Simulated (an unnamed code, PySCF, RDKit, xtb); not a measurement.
# C5H10N2O: ranking a sample of isomers, part 3 of 3

Which of a sample of isomers of C5H10N2O is the most stable in the gas at 298.15 K, and what are its properties? The sample is small against all isomers, and the most stable one of this formula need not be in it.

xtb, the unnamed code and PySCF; isolated molecules.

### Step 15. NMR shieldings (GIAO PBE0/pcSseg-1)

An in-house driver calls PySCF's response routines at GIAO PBE0/pcSseg-1; it has no typed input.

Output:

```text
coarse grid: 14840 points
cycle   1  E = -380.5922189242  dE =  9.387e-01  |g| = 8.815e-01  |ddm| = 3.688e+00
cycle   2  E = -380.1060455410  dE =  4.862e-01  |g| = 1.792e+00  |ddm| = 2.497e+00
cycle   3  E = -380.7406450125  dE = -6.346e-01  |g| = 2.394e-01  |ddm| = 1.924e+00
cycle   4  E = -380.7519892082  dE = -1.134e-02  |g| = 8.624e-02  |ddm| = 2.437e-01
cycle   5  E = -380.7531948940  dE = -1.206e-03  |g| = 3.792e-02  |ddm| = 7.442e-02
cycle   6  E = -380.7535130886  dE = -3.182e-04  |g| = 7.971e-03  |ddm| = 3.325e-02
cycle   7  E = -380.7535248069  dE = -1.172e-05  |g| = 3.037e-03  |ddm| = 7.595e-03
cycle   8  E = -380.7535267322  dE = -1.925e-06  |g| = 6.048e-04  |ddm| = 2.630e-03
final grid: 142952 points
cycle   9  E = -380.8069481923  dE = -3.073e-05  |g| = 1.280e-02  |ddm| = 3.430e-02
cycle  10  E = -380.8068694058  dE =  7.879e-05  |g| = 2.400e-02  |ddm| = 2.681e-02
cycle  11  E = -380.8069803514  dE = -1.109e-04  |g| = 2.779e-03  |ddm| = 1.894e-02
cycle  12  E = -380.8069820216  dE = -1.670e-06  |g| = 2.284e-04  |ddm| = 2.329e-03
cycle  13  E = -380.8069820319  dE = -1.037e-08  |g| = 1.101e-04  |ddm| = 3.527e-04
cycle  14  E = -380.8069820345  dE = -2.513e-09  |g| = 3.843e-05  |ddm| = 1.109e-04
cycle  15  E = -380.8069820348  dE = -3.027e-10  |g| = 1.132e-05  |ddm| = 3.344e-05
converged SCF energy = -380.8069820348

GIAO shielding tensors (ppm)
atom      isotropic    diamagn.    paramagn.     s11        s22        s33       span
  0 C      163.886     245.054     -81.168    145.434    165.316    180.907     35.474
  1 C      149.217     248.868     -99.651    134.140    144.499    169.012     34.872
  2 C      136.201     249.925    -113.724    112.245    127.988    168.370     56.125
  3 C       -3.361     251.366    -254.727   -119.240    -13.837    122.995    242.236
  4 C        3.705     247.721    -244.016    -88.859      8.728     91.244    180.103
  5 N      -77.167     322.761    -399.927   -374.637    -82.366    225.502    600.139
  6 N      132.242     324.631    -192.388     33.468    146.497    216.762    183.294
  7 O      -84.131     399.195    -483.325   -371.836   -214.806    334.250    706.085
  8 H       29.838      28.260       1.579     25.397     27.304     36.813     11.416
  9 H       30.547      29.265       1.282     26.310     28.500     36.831     10.521
 10 H       29.218      29.406      -0.188     25.847     27.444     34.363      8.516
 11 H       28.261      32.864      -4.603     24.669     28.265     31.849      7.180
 12 H       28.871      31.570      -2.698     24.552     28.426     33.636      9.084
 13 H       28.589      31.095      -2.506     25.756     27.587     32.424      6.668
 14 H       22.763      28.541      -5.778     20.545     23.238     24.506      3.960
 15 H       21.321      28.651      -7.329     16.017     23.788     24.159      8.142
 16 H       26.609      29.871      -3.262     22.421     23.335     34.071     11.650
 17 H       22.686      31.922      -9.237     13.997     24.094     29.966     15.970
```

Isotropic shieldings (absolute, not shifts):

```
atoms  shielding (ppm)
   C1            163.9
   C2            149.2
   C3            136.2
   C4             -3.4
   C5              3.7
   N6            -77.2
   N7            132.2
   O8            -84.1
   H9            29.84
  H10            30.55
  H11            29.22
  H12            28.26
  H13            28.87
  H14            28.59
  H15            22.76
  H16            21.32
  H17            26.61
  H18            22.69
```

### Step 16. The cation at the same geometry (PBE0/def2-SVPD)

File input.yaml:

```yaml
crystal:
  periodic: [false, false, false]
  atoms:
    - {symbol: C, position_ang: [1.664712, 0.721980, 1.341340]}
    - {symbol: C, position_ang: [0.644364, -0.121670, 0.576051]}
    - {symbol: C, position_ang: [-0.081171, 0.722547, -0.491146]}
    - {symbol: C, position_ang: [-0.752647, -0.003713, -1.621473]}
    - {symbol: C, position_ang: [-0.365951, -0.743673, 1.573177]}
    - {symbol: "N", position_ang: [-0.834351, -1.281271, -1.697850]}
    - {symbol: N, position_ang: [-0.968181, -1.880272, 1.119218]}
    - {symbol: O, position_ang: [-0.582638, -0.245360, 2.676728]}
    - {symbol: H, position_ang: [2.226650, 0.102166, 2.066551]}
    - {symbol: H, position_ang: [2.390995, 1.194997, 0.649737]}
    - {symbol: H, position_ang: [1.149781, 1.510815, 1.923792]}
    - {symbol: H, position_ang: [1.159561, -0.951803, 0.046730]}
    - {symbol: H, position_ang: [0.644299, 1.425397, -0.963427]}
    - {symbol: H, position_ang: [-0.831377, 1.396148, -0.014104]}
    - {symbol: H, position_ang: [-1.165671, 0.667318, -2.413509]}
    - {symbol: H, position_ang: [-1.316519, -1.569708, -2.564486]}
    - {symbol: H, position_ang: [-1.731810, -2.257772, 1.682583]}
    - {symbol: H, position_ang: [-0.916184, -2.085457, 0.107469]}
basis:
  gaussian:
    orbitals: def2-SVPD
total_charge: 1
magnetization:
  spin_polarized: true
  initial_magnetization: 1
hamiltonian:
  xc: pbe0
```

Started as:

```sh
$ dft run input.yaml --threads 4 --pin off --max-ram 7830MiB --events-out events.jsonl --progress --plain --runs-dir runs
```

Output, shortened:

```text
Warning: RAYON_NUM_THREADS=4 ignored (pool sized by the plan → 4); use --threads N
[... 2 set-up lines as earlier in the session ...]
[...]
2020 factors; their error is unknown
[...]
mean field -10347.53626417 eV, -380.2649438964 hartree, gradient 1.5e-5 eV, S^2 0.756331; 5 other end points of the search recorded, 0 dependent functions left out
reference -10347.53630482 eV, -380.2649453900 hartree; 31, 30 occupied and 212, 213 virtual orbitals, 2020 factors
Total energy: -10347.53630482 eV, -380.2649453900 hartree
```

Run time: 20 s. Hardware: 4 threads of Arm Neoverse V2, shared host; peak memory 1.1 GiB.

Difference from the parent: 9.11 eV.

### Step 17. The anion at the same geometry (PBE0/def2-SVPD)

File input.yaml:

```yaml
crystal:
  periodic: [false, false, false]
  atoms:
    - symbol: C
      position_ang: [1.664712, 0.721980, 1.341340]
    - symbol: C
      position_ang: [0.644364, -0.121670, 0.576051]
    - symbol: C
      position_ang: [-0.081171, 0.722547, -0.491146]
    - symbol: C
      position_ang: [-0.752647, -0.003713, -1.621473]
    - symbol: C
      position_ang: [-0.365951, -0.743673, 1.573177]
    - symbol: N
      position_ang: [-0.834351, -1.281271, -1.697850]
    - symbol: N
      position_ang: [-0.968181, -1.880272, 1.119218]
    - symbol: O
      position_ang: [-0.582638, -0.245360, 2.676728]
    - symbol: H
      position_ang: [2.226650, 0.102166, 2.066551]
    - symbol: H
      position_ang: [2.390995, 1.194997, 0.649737]
    - symbol: H
      position_ang: [1.149781, 1.510815, 1.923792]
    - symbol: H
      position_ang: [1.159561, -0.951803, 0.046730]
    - symbol: H
      position_ang: [0.644299, 1.425397, -0.963427]
    - symbol: H
      position_ang: [-0.831377, 1.396148, -0.014104]
    - symbol: H
      position_ang: [-1.165671, 0.667318, -2.413509]
    - symbol: H
      position_ang: [-1.316519, -1.569708, -2.564486]
    - symbol: H
      position_ang: [-1.731810, -2.257772, 1.682583]
    - symbol: H
      position_ang: [-0.916184, -2.085457, 0.107469]
basis:
  gaussian:
    orbitals: def2-SVPD
total_charge: -1
magnetization:
  spin_polarized: true
  initial_magnetization: 1
hamiltonian:
  xc: {name: PBE0}
scf:
  lower_state_search: off
```

Started as:

```sh
$ dft run input.yaml --threads 4 --pin off --max-ram 7830MiB --events-out events.jsonl --progress --plain --runs-dir runs
```

Output, shortened:

```text
Warning: RAYON_NUM_THREADS=4 ignored (pool sized by the plan → 4); use --threads N
[... 2 set-up lines as earlier in the session ...]
[...]
2020 factors; their error is unknown
[...]
mean field -10355.50278454 eV, -380.5577081198 hartree, gradient 6.3e-6 eV, S^2 0.754207; 0 other end points of the search recorded, 0 dependent functions left out
reference -10355.50282578 eV, -380.5577096356 hartree; 32, 31 occupied and 211, 212 virtual orbitals, 2020 factors
Total energy: -10355.50282578 eV, -380.5577096356 hartree
Checks for a lower state left out: stability, starts, cluster_reference, orbital_swaps, neighbouring_geometries, increment
```

Run time: 8.1 s. Hardware: 4 threads of Arm Neoverse V2, shared host; peak memory 0.99 GiB.

Parent less the species with the added electron: -1.14 eV. The extra electron isn't bound at this geometry, so the number measures the basis, not the molecule.

### Step 18. The triplet at the same geometry (PBE0/def2-SVPD)

File input.yaml:

```yaml
crystal:
  periodic: [false, false, false]
  atoms:
    - {symbol: C, position_ang: [1.664712, 0.721980, 1.341340]}
    - {symbol: C, position_ang: [0.644364, -0.121670, 0.576051]}
    - {symbol: C, position_ang: [-0.081171, 0.722547, -0.491146]}
    - {symbol: C, position_ang: [-0.752647, -0.003713, -1.621473]}
    - {symbol: C, position_ang: [-0.365951, -0.743673, 1.573177]}
    - {symbol: "N", position_ang: [-0.834351, -1.281271, -1.697850]}
    - {symbol: "N", position_ang: [-0.968181, -1.880272, 1.119218]}
    - {symbol: O, position_ang: [-0.582638, -0.245360, 2.676728]}
    - {symbol: H, position_ang: [2.226650, 0.102166, 2.066551]}
    - {symbol: H, position_ang: [2.390995, 1.194997, 0.649737]}
    - {symbol: H, position_ang: [1.149781, 1.510815, 1.923792]}
    - {symbol: H, position_ang: [1.159561, -0.951803, 0.046730]}
    - {symbol: H, position_ang: [0.644299, 1.425397, -0.963427]}
    - {symbol: H, position_ang: [-0.831377, 1.396148, -0.014104]}
    - {symbol: H, position_ang: [-1.165671, 0.667318, -2.413509]}
    - {symbol: H, position_ang: [-1.316519, -1.569708, -2.564486]}
    - {symbol: H, position_ang: [-1.731810, -2.257772, 1.682583]}
    - {symbol: H, position_ang: [-0.916184, -2.085457, 0.107469]}
basis:
  gaussian: {orbitals: def2-SVPD}
magnetization: {spin_polarized: true, initial_magnetization: 2}
hamiltonian: {xc: pbe0}
```

Started as:

```sh
$ dft run input.yaml --threads 4 --pin off --max-ram 7830MiB --events-out events.jsonl --progress --plain --runs-dir runs
```

Output, shortened:

```text
Warning: RAYON_NUM_THREADS=4 ignored (pool sized by the plan → 4); use --threads N
[... 2 set-up lines as earlier in the session ...]
[...]
2020 factors; their error is unknown
[...]
mean field -10351.98063638 eV, -380.4282715623 hartree, gradient 1.2e-5 eV, S^2 2.007760; 3 other end points of the search recorded, 0 dependent functions left out
reference -10351.98067765 eV, -380.4282730791 hartree; 32, 30 occupied and 211, 213 virtual orbitals, 2020 factors
Total energy: -10351.98067765 eV, -380.4282730791 hartree
```

Run time: 25 s. Hardware: 4 threads of Arm Neoverse V2, shared host; peak memory 1.6 GiB.

It lies 4.66 eV above the singlet.

### Step 19. Results

What follows sums up all 3 parts.

```
                                           quantity                                                                     value
                             lowest structure found                                               C[C@H](CC=N)C(N)=O, singlet
                                      next finalist                         CC/N=C/CC(N)=O, singlet, 4.3 kcal/mol higher in G
          share at equilibrium, among the finalists                                                                    99.9 %
                                             funnel  25 starts, 24 minima at GFN2-xTB, 11 screening runs, 3 relaxed, 3 ranked
                     dipole moment (PBE0/def2-SVPD)                                                                    4.90 D
                       HOMO energy (PBE0/def2-SVPD)                                                                  -7.06 eV
                       LUMO energy (PBE0/def2-SVPD)                                                                  -0.85 eV
                     HOMO–LUMO gap (PBE0/def2-SVPD)                                                                   6.21 eV
              lowest excitation (TD-PBE0/def2-SVPD)                                                       5.23 eV (f = 0.003)
       strongest of the states computed, same level                                                       7.22 eV (f = 0.050)
lowest triplet excitation, same level, Tamm-Dancoff                                                                   4.64 eV
                         vertical ionisation energy                                                                   9.11 eV
                         vertical electron affinity                        -1.14 eV (unbound: the value depends on the basis)
                      vertical triplet less singlet                                                                  +4.66 eV
```

What this shows: The lowest structure found is `C[C@H](CC=N)C(N)=O`. The margin of 4.3 kcal/mol over the next finalist is beyond the usual error of the last level; it says nothing of structures that weren't ranked. r2SCAN-D4/def2-SVP, PBE-D3(BJ)/def2-SVP, HF/def2-SVP and MP2/def2-SVP already put its bonding pattern lowest among the structures in one piece; GFN2-xTB favours the singlet CC/N=C/CC(N)=O; HF/STO-3G favours the singlet CO[C@@H]1C=NN(C)C1 (c521a, not a finalist). 7 minima inside the window were never screened. The search is not exhaustive (a finite list of starts, one conformer a finalist), so a lower isomer can't be ruled out. Only 7 drawn patterns were tried, so whole families of isomers are missing, and the result ranks this sample alone.
